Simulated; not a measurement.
# Y2Cl3: what a guessed cell relaxes into

Where does this trial cell of Y2Cl3 go when cell and atoms are let free?

Program: an electronic-structure code. Level of theory: DFT PBE, scalar-relativistic, plane waves, PAW. These are calculated values, not measurements.

## (1) The system as given

Symmetry: Pm-3m, No. 221, cubic system. Conventional cell: a = 5.119 Å, b = 5.119 Å, c = 5.119 Å, α = 90.00°, β = 90.00°, γ = 90.00°. Y (site symmetry m-3m) has 12 Cl at 3.62 Å as nearest neighbours. Y (site symmetry m-3m) is surrounded by 6 Cl at 2.56 Å. Cl (site symmetry 4/mmm) is surrounded by 6 Y at 2.56 to 3.62 Å.

As a file:

```cif
data_structure
_symmetry_space_group_name_H-M 'P 1'
_symmetry_Int_Tables_number 1
_cell_length_a 5.1194
_cell_length_b 5.1194
_cell_length_c 5.1194
_cell_angle_alpha 90.000
_cell_angle_beta 90.000
_cell_angle_gamma 90.000
_cell_volume 134.17
loop_
_atom_site_label
_atom_site_type_symbol
_atom_site_fract_x
_atom_site_fract_y
_atom_site_fract_z
_atom_site_occupancy
Y1 Y 0.50000 0.50000 0.50000 1
Y2 Y 0.00000 0.00000 0.00000 1
Cl1 Cl 0.50000 0.00000 0.00000 1
Cl2 Cl 0.00000 0.50000 0.00000 1
Cl3 Cl 0.00000 0.00000 0.50000 1
```

The cell is invented: species swapped into a database cell of Tl2F3 (Pm-3m, No. 221), with Y on the Tl sites and Cl on the F sites. Its size is a rough estimate.

## (2) The guess as it stands, on a coarse mesh

Contents of input.yaml:

```yaml
crystal:
  lattice:
    - [5.11941959, 0.0, 0.0]
    - [0.0, 5.11941959, 0.0]
    - [0.0, 0.0, 5.11941959]
  atoms:
    - { symbol: "Y", position: [0.5, 0.5, 0.5] }
    - { symbol: "Y", position: [0.0, 0.0, 0.0] }
    - { symbol: Cl, position: [0.5, 0.0, 0.0] }
    - { symbol: Cl, position: [0.0, 0.5, 0.0] }
    - { symbol: Cl, position: [0.0, 0.0, 0.5] }
basis:
  ecutwfc: 420
kpoints:
  mp_grid: { grid: [4, 4, 4] }
hamiltonian:
  xc: pbe
scf:
  occupations: { method: gaussian, width: 0.1 }
  lower_state_search: "off"
output:
  forces: true
  stress: true
  eigenvalues: true
```

Run with:

```console
$ dft run input.yaml --threads 1 --pin off --max-ram 2560MiB --backend cpu --events-out ev --progress --plain --runs-dir out
```

Further runs follow: coarse relaxation; relaxation on the finer mesh.

Q: Predict the outcome of this session. Wanted: conventional cell; volume; energy over the elements; gap on the mesh.

**Answer**, as computed:

| quantity | value |
| --- | --- |
| symmetry at the end (tolerance 0.05 Å) | space group Pm-3m (No. 221) |
| conventional cell | a = 5.293 Å, b = 5.293 Å, c = 5.293 Å, α = 90.00°, β = 90.00°, γ = 90.00° |
| volume | 29.66 Å³/atom |
| energy over the elements (uncorrected; H, N, O, F and Cl as molecules) | -1.08 eV/atom |
| gap on the mesh | none (metal) |

What this shows: The space group Pm-3m (No. 221) is kept, and the volume per atom grows by 10.5 % from the first guess. It lies below the elements, which doesn't yet make it stable: competing phases were not computed in this session. No finished test with a distortion of lower symmetry is shown, so the end may be a saddle point. Spin polarisation is off in the runs that give these values; a magnetic solution could lie lower.

Wall-clock times with 5 atoms in the input, where recorded: PBE single point, 1.4 s; PBE cell relaxation (2 runs), 6.8 to 15 s each. They ran on one thread of Intel Xeon Platinum 8488C (Sapphire Rapids). Each time covers all that its run computed. The hosts were shared, so the times are rough. The program was a development build.
